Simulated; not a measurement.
**SbPb3: candidate structures**

2 trial structures of SbPb3 are relaxed, then compared.

Method: DFT PBE, scalar-relativistic, plane waves, PAW.

**1. Starting point**

It takes space group Fm-3m (No. 225, cubic). Conventional cell: a = 8.051 Å, b = 8.051 Å, c = 8.051 Å, α = 90.00°, β = 90.00°, γ = 90.00°. Sb (site symmetry m-3m) is surrounded by 8 Pb at 3.49 Å. Pb (site symmetry m-3m) has 8 Pb at 3.49 Å as nearest neighbours. Pb (site symmetry -43m) is surrounded by 4 Sb at 3.49 Å and 4 Pb at 3.49 Å.

Coordinates:

```xyz
4
Lattice="0.0000 4.0254 4.0254 4.0254 0.0000 4.0254 4.0254 4.0254 0.0000" Properties=species:S:1:pos:R:3 pbc="T T T"
Sb    0.0000    0.0000    0.0000
Pb    4.0254    4.0254    4.0254
Pb    2.0127    2.0127    2.0127
Pb    6.0382    6.0382    6.0382
```

This is candidate A: BiF3 (D0_3) type (Fm-3m, No. 225).

**2. A first look at the start (candidate A)**

The input, input.yaml:

```yaml
crystal:
  lattice:
    - [0.0, 4.0254409409, 4.0254409409]
    - [4.0254409409, 0.0, 4.0254409409]
    - [4.0254409409, 4.0254409409, 0.0]
  atoms:
    - { symbol: Sb, position: [0.0, 0.0, 0.0] }
    - { symbol: Pb, position: [0.5, 0.5, 0.5] }
    - { symbol: Pb, position: [0.25, 0.25, 0.25] }
    - { symbol: Pb, position: [0.75, 0.75, 0.75] }
basis:
  ecutwfc: 420
kpoints:
  mp_grid: { grid: [4, 4, 4] }
hamiltonian:
  xc: pbe
scf:
  occupations: { method: gaussian, width: 0.1 }
  lower_state_search: "off"
output:
  forces: true
  stress: true
  eigenvalues: true
```

The run is started by

```
$ dft run input.yaml --threads 1 --pin off --max-ram 2560MiB --backend cpu --events-out ev --progress --plain --runs-dir out
```

The log of the run, cut to the lines that bear on the results:

```text
[...]
SCF converged after 7 iterations
Free energy (F): -42203.004249 eV
[...]
E sigma→0 (E₀):  -42202.981688 eV
Entropy (-TS):   -0.045120 eV (-11.280 meV/atom)
Fermi energy:    9.725448 eV
[...]
--- Forces (eV/Å), atoms counted from 1 ---
  atom   1  Sb    -0.00000000     0.00000000     0.00000000
  atom   2  Pb     0.00000000    -0.00000000     0.00000000
  atom   3  Pb     0.00000000     0.00000000    -0.00000000
  atom   4  Pb    -0.00000000    -0.00000000    -0.00000000
[...]
--- Stress (GPa, compression-positive) ---
       -2.017746       0.000000      -0.000000
        0.000000      -2.017746      -0.000000
       -0.000000      -0.000000      -2.017746
  P = ⅓ Tr σ = -2.0177 GPa (-20.177 kbar)
--- Band table (eV; the first three rows and the last of 8) ---
[...]
```

Run time: 1.4 s. Hardware: 1 thread of Intel Xeon 6975P-C (Granite Rapids), shared host; peak memory 0.41 GiB.

From the probe: pressure -2.0 GPa, largest force 0.00 eV/Å, gap on this mesh none (metal). By this gap the next run takes a mesh of 10×10×10.

**3. Full relaxation (candidate A)**

input.yaml: that of step 2 with these lines changed.

```diff
@@ -13,3 +13,3 @@
 kpoints:
-  mp_grid: { grid: [4, 4, 4] }
+  mp_grid: { grid: [10, 10, 10] }
 hamiltonian:
@@ -18,3 +18,2 @@
   occupations: { method: gaussian, width: 0.1 }
-  lower_state_search: "off"
 output:
@@ -23 +22,6 @@
   eigenvalues: true
+relax:
+  adjacent_minimum: "off"
+  f_tol: 0.01
+  max_steps: 80
+  cell: { stress_tol: 0.05 }
```

The run is started by

```
$ dft run input.yaml --threads 1 --pin off --max-ram 2560MiB --backend cpu --events-out ev --progress --plain --runs-dir out
```

The log of the run:

```text
Warning: RAYON_NUM_THREADS=1 ignored (pool sized by the plan → 1); use --threads N
Engine: dft, x86_64-unknown-linux-gnu
Pseudopotentials: kind: paw
Pseudopotential: Sb, paw, valence charge 15, recommended cutoff 420 eV (normal), Sb.paw
Pseudopotential: Pb, paw, valence charge 14, recommended cutoff 420 eV (normal), Pb.paw
Functional definition: PBE
  parameter kappa = 0.804
  parameter beta = 0.06672455060314922
  exchange = pbe_x(kappa = kappa, mu = beta*pi^2/3)
  correlation = pbe_c(beta = beta)
Crystal: 4 atoms, lattice volume = 130.458 Å³
Basis set: ecut = 420 eV, 2637 PW (Γ), exchange–correlation on 80×80×80 points (8 copies of the dense FFT grid, shifted against one another)
Bands: 35, of which v1, the nominal top of the filled ones, is band 29 counted from 1 (28 counted from 0)
Symmetry: 48 space group operations
Space group: Fm-3m (ITA 225), of the structure as read, at distance tolerance 5.1e-5 Å
k-points: 47 of 1000
Non-local potential: Sb, projectors of the file, l = 0: 2, l = 1: 2, l = 2: 2, l = 3: 2
Non-local potential: Pb, projectors of the file, l = 0: 2, l = 1: 2, l = 2: 2, l = 3: 2
PAW form: soft (Blöchl's): semilocal exchange-correlation on the pseudo side does not see the compensation charge
PAW one-centre angular grid: Sb, 590 points (default); XC on 64 Gauss nodes
PAW one-centre angular grid: Pb, 590 points (default); XC on 64 Gauss nodes
Initial density: superposition of atomic densities (neutral atoms: chi_scale 0, normalization atom), corrected by the library's trained network
Initial wavefunctions: pseudopotential atomic-orbital guess
Functional: x = pbe(κ = 0.804, μ = 0.2195149727645171), c = pbe(β = 0.06672455060314922)
SCF iter   1: F=—  HF=-42203.379277 eV  |F-HF|=—  |Δ(HF+E_count)|=         —  Δρ=7.78e-4  dr2=1.36e-3  ethr=1.77e-3  ⟨swp⟩=10.2  Hψ=8116  notcnv=0
preconditioner: auto → Kerker (q_TF=auto, 2.377 Å⁻¹)  [metal: Δε(μ)=0.016 eV  Ē_g=15.026 eV  σ=0.100 eV  W_gap=0.09  n_scr=26 (ndim 8)  ℏωp=22.3 eV  f_vac=0.000  D(μ)=1.56/eV (n_scr^D=8)]
SCF iter   2: F=—  HF=-42203.375852 eV  |F-HF|=—  |Δ(HF+E_count)|=   3.42e-3  Δρ=4.68e-4  dr2=5.88e-4  ethr=2.38e-6  ⟨swp⟩=2.3  Hψ=3379  notcnv=0
SCF iter   3: F=—  HF=-42203.375877 eV  |F-HF|=—  |Δ(HF+E_count)|=   2.43e-5  Δρ=1.88e-4  dr2=8.89e-5  ethr=1.03e-6  ⟨swp⟩=2.8  Hψ=2641  notcnv=0
SCF iter   4: F=—  HF=-42203.375873 eV  |F-HF|=—  |Δ(HF+E_count)|=   3.22e-6  Δρ=1.11e-4  dr2=1.23e-5  ethr=1.56e-7  ⟨swp⟩=2.0  Hψ=1867  notcnv=0
SCF iter   5: F=—  HF=-42203.375869 eV  |F-HF|=—  |Δ(HF+E_count)|=   4.03e-6  Δρ=1.33e-5  dr2=2.04e-7  ethr=2.16e-8  ⟨swp⟩=2.0  Hψ=2938  notcnv=0
SCF iter   6: F=-42203.375869 eV  HF=-42203.375869 eV  |F-HF|=3.66e-9  |Δ(HF+E_count)|=   1.01e-7  Δρ=3.52e-6  dr2=1.47e-8  ethr=1.75e-10  ⟨swp⟩=9.0  Hψ=8177  notcnv=0
SCF 1 converged in 6 iterations: F = -42203.375869 eV  dr2 = 1.47e-8
relax step   1: F+E_penalty+E_count = -42203.37586938 eV  Δ(F+E_penalty+E_count) = +0.000e0 eV  max|allowed force component| = 2.313e-18 eV/Å  Δτ_max = 0.0000 Å  P = -2.164 GPa  Ω = 130.458 Å³  (6 SCF iters, dr2 threshold 1.00e-7 eV, accepted)
Crystal: 4 atoms, lattice volume = 123.058 Å³
Basis set: ecut = 420 eV, 2421 PW (Γ), exchange–correlation on 80×80×80 points (8 copies of the dense FFT grid, shifted against one another)
Initial density: handed on by an earlier stage of this run
Initial wavefunctions: those handed on with the density
iter 1 solved again at ethr=1.63e-6 eV; its pass at ethr=3.10e-3 eV (dr2=9.27e-4 eV) is discarded
SCF iter   1: F=—  HF=-42203.428475 eV  |F-HF|=—  |Δ(HF+E_count)|=         —  Δρ=6.78e-4  dr2=1.01e-3  ethr=1.63e-6  ⟨swp⟩=3.0  Hψ=10987  notcnv=0
preconditioner: auto → Kerker (q_TF=auto, 2.400 Å⁻¹)  [metal: Δε(μ)=0.013 eV  Ē_g=15.185 eV  σ=0.100 eV  W_gap=0.07  n_scr=26 (ndim 8)  ℏωp=22.9 eV  f_vac=0.000  D(μ)=1.32/eV (n_scr^D=8)]
SCF iter   2: F=—  HF=-42203.428308 eV  |F-HF|=—  |Δ(HF+E_count)|=   1.67e-4  Δρ=3.82e-4  dr2=2.59e-4  ethr=1.63e-6  ⟨swp⟩=2.4  Hψ=2779  notcnv=0
SCF iter   3: F=—  HF=-42203.428313 eV  |F-HF|=—  |Δ(HF+E_count)|=   4.48e-6  Δρ=1.13e-4  dr2=1.00e-5  ethr=4.54e-7  ⟨swp⟩=2.7  Hψ=2760  notcnv=0
SCF iter   4: F=—  HF=-42203.428317 eV  |F-HF|=—  |Δ(HF+E_count)|=   4.84e-6  Δρ=2.09e-5  dr2=6.36e-7  ethr=1.76e-8  ⟨swp⟩=2.0  Hψ=1992  notcnv=0
SCF iter   5: F=-42203.428318 eV  HF=-42203.428318 eV  |F-HF|=2.34e-9  |Δ(HF+E_count)|=   2.65e-7  Δρ=6.15e-6  dr2=4.38e-8  ethr=7.02e-10  ⟨swp⟩=6.7  Hψ=7253  notcnv=0
SCF 2 converged in 5 iterations: F = -42203.428318 eV  dr2 = 4.38e-8
relax step   2: F+E_penalty+E_count = -42203.42831769 eV  Δ(F+E_penalty+E_count) = -5.245e-2 eV  max|allowed force component| = 3.686e-17 eV/Å  Δτ_max = 0.0000 Å  P = +0.079 GPa  Ω = 123.058 Å³  energy of the carried Pulay correction = +1.124e-3 eV  (5 SCF iters, dr2 threshold 4.00e-7 eV, accepted)
Crystal: 4 atoms, lattice volume = 123.305 Å³
iter 1 solved again at ethr=3.34e-8 eV; its pass at ethr=3.10e-3 eV (dr2=1.90e-5 eV) is discarded
SCF iter   1: F=—  HF=-42203.428331 eV  |F-HF|=—  |Δ(HF+E_count)|=         —  Δρ=2.25e-5  dr2=1.25e-6  ethr=3.34e-8  ⟨swp⟩=3.0  Hψ=8981  notcnv=0
preconditioner: auto → Kerker (q_TF=auto, 2.399 Å⁻¹)  [metal: Δε(μ)=0.015 eV  Ē_g=15.194 eV  σ=0.100 eV  W_gap=0.08  n_scr=26 (ndim 8)  ℏωp=22.9 eV  f_vac=0.000  D(μ)=1.33/eV (n_scr^D=8)]
SCF iter   2: F=—  HF=-42203.428332 eV  |F-HF|=—  |Δ(HF+E_count)|=   9.87e-7  Δρ=1.24e-5  dr2=3.30e-7  ethr=2.20e-9  ⟨swp⟩=2.8  Hψ=2841  notcnv=0
SCF iter   3: F=-42203.428332 eV  HF=-42203.428332 eV  |F-HF|=2.18e-10  |Δ(HF+E_count)|=   4.26e-8  Δρ=3.28e-6  dr2=7.62e-9  ethr=2.73e-11  ⟨swp⟩=5.5  Hψ=8695  notcnv=0
SCF 3 converged in 3 iterations: F = -42203.428332 eV  dr2 = 7.62e-9
relax step   3: F+E_penalty+E_count = -42203.42833172 eV  Δ(F+E_penalty+E_count) = -1.403e-5 eV  max|allowed force component| = 3.874e-17 eV/Å  Δτ_max = 0.0000 Å  P = -0.010 GPa  Ω = 123.305 Å³  energy of the carried Pulay correction = +1.086e-3 eV  (3 SCF iters, dr2 threshold 1.56e-8 eV, accepted)
Initial wavefunctions: pseudopotential atomic-orbital guess (no wavefunctions were taken with the density)
iter 1 solved again at ethr=1.18e-7 eV; its pass at ethr=3.10e-3 eV (dr2=6.70e-5 eV) is discarded
SCF iter   1: F=—  HF=-42203.427255 eV  |F-HF|=—  |Δ(HF+E_count)|=         —  Δρ=7.44e-5  dr2=1.24e-6  ethr=1.18e-7  ⟨swp⟩=3.3  Hψ=13018  notcnv=0
SCF iter   2: F=—  HF=-42203.427258 eV  |F-HF|=—  |Δ(HF+E_count)|=   3.45e-6  Δρ=3.87e-5  dr2=2.97e-7  ethr=2.17e-9  ⟨swp⟩=2.6  Hψ=2979  notcnv=0
SCF iter   3: F=—  HF=-42203.427258 eV  |F-HF|=—  |Δ(HF+E_count)|=   3.73e-7  Δρ=5.13e-6  dr2=9.23e-9  ethr=5.21e-10  ⟨swp⟩=2.0  Hψ=2753  notcnv=0
SCF iter   4: F=—  HF=-42203.427258 eV  |F-HF|=—  |Δ(HF+E_count)|=   7.11e-9  Δρ=6.32e-7  dr2=4.75e-10  ethr=1.62e-11  ⟨swp⟩=2.0  Hψ=3000  notcnv=0
SCF iter   5: F=-42203.427258 eV  HF=-42203.427258 eV  |F-HF|=0.00e0  |Δ(HF+E_count)|=  2.55e-10  Δρ=1.22e-7  dr2=1.97e-11  ethr=1.00e-12  ⟨swp⟩=7.3  Hψ=7489  notcnv=0
SCF 4 converged in 5 iterations: F = -42203.427258 eV  dr2 = 1.97e-11
relax step   4: F+E_penalty+E_count = -42203.42725848 eV  Δ(F+E_penalty+E_count) = +1.073e-3 eV  max|allowed force component| = 3.903e-17 eV/Å  Δτ_max = 0.0000 Å  P = -0.012 GPa  Ω = 123.305 Å³  stress off target by 1.17e-2 GPa  SCF on the basis re-selected at this cell (its energy is not comparable with the rows above)  (5 SCF iters)
basis re-selected at this cell: Δ(F+E_penalty+E_count) = +1.073e-3 eV, ΔP = -0.002 GPa vs the last step (what re-selecting the basis moved, of the pressure what is left beyond the Pulay correction that the steps carried, after the strain that the cell walked since its last selection, with what the two solves' SCF thresholds leave and, on support functions, any second-order correction that the steps lacked; it is no measure of the basis error at this ecutwfc). This SCF's stress stands 1.17e-2 GPa from its target on what of the cell is left free (relax.cell.stress_tol is 5.00e-2 GPa) and its largest allowed force component is 3.90e-17 eV/Å (relax.f_tol is 1.00e-2 eV/Å): within both
SCF converged after 5 iterations
Free energy (F): -42203.427258 eV
Harris-Foulkes:  -42203.427258 eV  (|F-HF|=0.00e0)
Internal energy: -42203.420589 eV  (E = F + TS)
E sigma→0 (E₀):  -42203.423924 eV
Entropy (-TS):   -0.006669 eV (-1.667 meV/atom)
Fermi energy:    10.457391 eV
--- Per-component energies (eV) ---
  E_band       = -291.442266
  E_kinetic    = 1071.216754
  E_local      = -4624.812339  (includes V_loc(G=0)·N_el)
  E_nonlocal   = 1410.349934
  E_hartree    = 1920.646512
  E_xc         = -799.889254
  E_vxc        = -492.502000  (∫ρ·V_xc dr)
  E_paw        = -35791.105573  (= ΣΔE_a)
  E_vpaw       = -1496.987879  (= ΣTr[D̂ρ^β])
  E_aug_tail   = 0.000132  (compensation charges beyond the density's cutoff)
  E_ewald      = -5389.826755
  E_smearing   = -0.006669  (= −TS)
  E_closure    = 0.000000  (closes the sum)
  Σ components = -42203.427258   (vs F -42203.427258, Δ=0.00e0)
--- Forces (eV/Å), atoms counted from 1 ---
  atom   1  Sb    -0.00000000    -0.00000000    -0.00000000
  atom   2  Pb     0.00000000    -0.00000000    -0.00000000
  atom   3  Pb    -0.00000000    -0.00000000    -0.00000000
  atom   4  Pb     0.00000000     0.00000000     0.00000000
  max |Σ_I F_I| component: 3.47e-18 eV/Å
--- Stress (GPa, compression-positive) ---
       -0.011656      -0.000000      -0.000000
       -0.000000      -0.011656      -0.000000
       -0.000000      -0.000000      -0.011656
  P = ⅓ Tr σ = -0.0117 GPa (-0.117 kbar)
--- Band table (eV; the first three rows and the last of 47) ---
  k-point 0: bands = ["-18.5945", "-18.5945", "-18.5945", "-18.5902", "-18.5902", "-6.6881", "-6.6881", "-6.6709", "-6.6709", "-6.6709", "-6.6077", "-6.6077", "-6.6077", "-6.4896", "-6.4896", "-6.4723", "-6.4723", "-6.4335", "-6.4335", "-6.4335", "-1.2670", "2.8628", "3.2854", "5.0402", "8.6250", "8.6250", "8.6250", "9.2832", "9.2832", "9.2832", "9.9402", "9.9402", "9.9402", "14.6174", "14.6174"]
  k-point 1: bands = ["-18.5945", "-18.5945", "-18.5945", "-18.5902", "-18.5902", "-6.6836", "-6.6836", "-6.6781", "-6.6759", "-6.6759", "-6.6029", "-6.6029", "-6.5947", "-6.4937", "-6.4937", "-6.4738", "-6.4738", "-6.4405", "-6.4316", "-6.4316", "-1.1939", "2.7978", "3.2101", "4.8642", "8.1376", "8.4179", "8.4179", "9.4409", "9.4409", "9.8736", "9.9914", "9.9914", "10.6102", "14.8827", "14.8827"]
  k-point 2: bands = ["-18.5945", "-18.5945", "-18.5945", "-18.5902", "-18.5902", "-6.6881", "-6.6881", "-6.6869", "-6.6690", "-6.6690", "-6.5926", "-6.5926", "-6.5716", "-6.5054", "-6.5054", "-6.4781", "-6.4781", "-6.4582", "-6.4269", "-6.4269", "-0.9750", "2.5314", "3.0489", "4.4606", "7.9296", "8.1506", "8.1506", "9.2593", "9.2593", "10.5256", "10.5256", "10.8311", "12.0275", "14.8966", "15.5935"]
  k-point 46: bands = ["-18.5945", "-18.5944", "-18.5943", "-18.5902", "-18.5901", "-6.7143", "-6.7019", "-6.6815", "-6.6447", "-6.6090", "-6.5981", "-6.5835", "-6.5518", "-6.5305", "-6.5231", "-6.5146", "-6.4995", "-6.4600", "-6.4304", "-6.3959", "1.2157", "1.5581", "1.8315", "1.9330", "7.4832", "7.5424", "8.7763", "8.8252", "12.2052", "12.4043", "13.1181", "13.4992", "13.5097", "14.0700", "14.4485"]
--- Relaxed structure (3 steps of the walk, 3 accepted, 1 SCFs on fresh bases) ---
  F+E_penalty+E_count = -42203.42725848 eV   max|allowed force component| = 3.903e-17 eV/Å   (the final SCF, on the basis selected at the relaxed cell)
  cell:  # Å, volume = 123.3046 Å³
    - [-5.095372032895585e-35, 3.950478686824308, 3.950478686824308]
    - [3.950478686824308, 9.044285358389674e-34, 3.950478686824308]
    - [3.950478686824308, 3.950478686824308, 9.55382256167923e-34]
  atoms:
    - { symbol: Sb, position: [5.027352541217976e-35, -7.824479295873332e-35, -3.121070164994059e-35] }
    - { symbol: Pb, position: [0.5, 0.5, 0.5] }
    - { symbol: Pb, position: [0.25, 0.25, 0.25] }
    - { symbol: Pb, position: [0.7499999999999999, 0.7499999999999999, 0.7499999999999999] }
```

Run time: 23 s. Hardware: 1 thread of Intel Xeon 6975P-C (Granite Rapids), shared host; peak memory 0.53 GiB.

The steps of the relaxation:

| step | E - E(step 1) (eV/cell) | largest force component (eV/Å) | pressure (GPa) | volume (Å³) |
| --- | --- | --- | --- | --- |
| 1 | 0.0000 | 0.0000 | -2.16 | 130.46 |
| 2 | -0.0524 | 0.0000 | 0.08 | 123.06 |
| 3 | -0.0525 | 0.0000 | -0.01 | 123.30 |
| 4 | -0.0514 | 0.0000 | -0.01 | 123.30 |

Step 1 is the start. Step 4 repeats the geometry before it on a plane-wave basis chosen anew for that cell, so its energy need not be comparable with the rows above.

Lengths and angles in the start's conventional setting:

|  | before | after | change |
| --- | --- | --- | --- |
| a (Å) | 8.051 | 7.901 | -1.9 % |
| b (Å) | 8.051 | 7.901 | -1.9 % |
| c (Å) | 8.051 | 7.901 | -1.9 % |
| volume (Å³/atom) | 32.61 | 30.83 | -5.5 % |
| shortest distance (Å) | 3.486 | 3.421 | -1.9 % |
| space group (0.01 Å) | Fm-3m | Fm-3m | same |

The run keeps the 48 symmetry operations of the start, so it could not have lowered the symmetry.

**4. A run with other settings**

input.yaml: that of step 3 with these lines changed.

```diff
@@ -18,6 +18,7 @@
   occupations: { method: gaussian, width: 0.1 }
+  max_iter: 5
 output:
   forces: true
+  eigenvalues: true
   stress: true
-  eigenvalues: true
 relax:
```

The run is started by

```
$ dft run input.yaml --threads 1 --pin off --max-ram 2560MiB --backend cpu --events-out ev --progress --plain --runs-dir out
```

The log of the run:

```text
Warning: RAYON_NUM_THREADS=1 ignored (pool sized by the plan → 1); use --threads N
The last accepted step is kept in <dir> (removed where the run ends without a failure and the disk answers)
[... 9 set-up lines as earlier in the session ...]
Crystal: 4 atoms, lattice volume = 130.458 Å³
Basis set: ecut = 420 eV, 2637 PW (Γ), exchange–correlation on 80×80×80 points (8 copies of the dense FFT grid, shifted against one another)
Bands: 35, of which v1, the nominal top of the filled ones, is band 29 counted from 1 (28 counted from 0)
[... 2 set-up lines as earlier in the session ...]
k-points: 47 of 1000
[... 8 set-up lines as earlier in the session ...]
SCF iter   1: F=—  HF=-42203.379277 eV  |F-HF|=—  |Δ(HF+E_count)|=         —  Δρ=7.78e-4  dr2=1.36e-3  ethr=1.77e-3  ⟨swp⟩=10.2  Hψ=8116  notcnv=0
preconditioner: auto → Kerker (q_TF=auto, 2.377 Å⁻¹)  [metal: Δε(μ)=0.016 eV  Ē_g=15.026 eV  σ=0.100 eV  W_gap=0.09  n_scr=26 (ndim 8)  ℏωp=22.3 eV  f_vac=0.000  D(μ)=1.56/eV (n_scr^D=8)]
SCF iter   2: F=—  HF=-42203.375852 eV  |F-HF|=—  |Δ(HF+E_count)|=   3.42e-3  Δρ=4.68e-4  dr2=5.88e-4  ethr=2.38e-6  ⟨swp⟩=2.3  Hψ=3379  notcnv=0
SCF iter   3: F=—  HF=-42203.375876 eV  |F-HF|=—  |Δ(HF+E_count)|=   2.35e-5  Δρ=1.88e-4  dr2=8.90e-5  ethr=1.03e-6  ⟨swp⟩=5.0  Hψ=8947  notcnv=0
SCF iter   4: F=—  HF=-42203.375873 eV  |F-HF|=—  |Δ(HF+E_count)|=   2.40e-6  Δρ=1.11e-4  dr2=1.23e-5  ethr=1.56e-7  ⟨swp⟩=3.7  Hψ=5464  notcnv=0
SCF iter   5: F=—  HF=-42203.375869 eV  |F-HF|=—  |Δ(HF+E_count)|=   4.04e-6  Δρ=1.33e-5  dr2=2.05e-7  ethr=2.15e-8  ⟨swp⟩=2.8  Hψ=5795  notcnv=0
Error: did not converge after 5 iterations: dr2 = 2.05e-7 (threshold 1.00e-7), under the density mixer `msr1`, which `scf.mixing.algorithm: auto` chose by the deck's other keys (type `scf.mixing.algorithm: msr1` to keep it); raise `scf.max_iter`, which need not help a stalled SCF, or adjust the mixing (`scf.mixing`) or, under a smearing, its width (`scf.occupations.width`, in either direction: another width is another result); this SCF holds its density and magnetisation to the symmetry operations that it keeps, and cannot end on a state that breaks one of them: if the state sought breaks one, re-run with `crystal.symmetry.detect: false`, without `crystal.symmetry.time_reversal: true`, on a non-collinear deck whose state breaks time reversal, with `crystal.symmetry.time_reversal: false` beside it (there exact exchange or a DFT+U term alone can polarise the run; a magnetic state wants starting moments), where the deck allows it (that run may end on another state, and need not converge either); this run sums exchange and correlation on more points than the dense box has (`basis.xc_grid`), where a deck that converges on the dense box may not converge: try another level (where the key is left out runs that use forces, runs that use the stress, dielectric runs by a finite field, finite-displacement phonons, runs of phonons.displacement_patterns under a GGA or a meta-GGA, phonons by method: dfpt, dielectric runs by the response, runs on support functions, runs on PAW files under a meta-GGA or a hybrid on one, runs at kind: all_electron or under a hybrid on a GGA, runs under a text's formulas of a gradient, and runs on PAW files that evaluate rPW86 or Becke's exchange or LYP's correlation can take a finer level, which can go by the root key accuracy; a number is taken as typed), or, where it is served, `1`, the dense box, on which forces and the stress change with where the atoms sit on the grid; a lower level also moves a field's Born charges, by the response (dielectric, § Limitations, in the input reference) or by a finite field; under a meta-GGA, try another mixer (`scf.mixing.algorithm: anderson` or `broyden`); mind that the stability of the state on which such a run converges can go unchecked at the default of `scf.lower_state_search`; see `basis.xc_grid`, Limitations — the other mixer that `auto` picks from is left to try (`scf.mixing.algorithm: broyden`); it can need more iterations, either can converge an SCF that the other leaves open, and the two can end on different states; the input reference at `scf.mixing.algorithm` says more, and from which start to try it
```

Wall time 5.1 s (1 thread of Intel Xeon 6975P-C (Granite Rapids), shared host); peak memory 0.49 GiB.

Convergence of the two runs. The quantity is the density residual dr2, in eV.

```tsv
cycle	this run	step 3
1	0.00136	0.00136
2	5.9e-4	5.9e-4
3	8.9e-5	8.9e-5
4	1.2e-5	1.2e-5
5	2.0e-7	2.0e-7
6	-	1.5e-8
```

**5. Reading the log**

After 5 cycles the loop was ended unconverged. The density residual dr2 fell from 0.00136 to 2.0e-7 eV (threshold 1.0e-7) and was still falling. Its numbers are not properties of the system.

Look at the input: scf.max_iter is 5. The run was allowed too few self-consistency cycles to reach its threshold.

Fix: delete scf.max_iter (the default then holds).

(Part 1 of 3 ends here.)
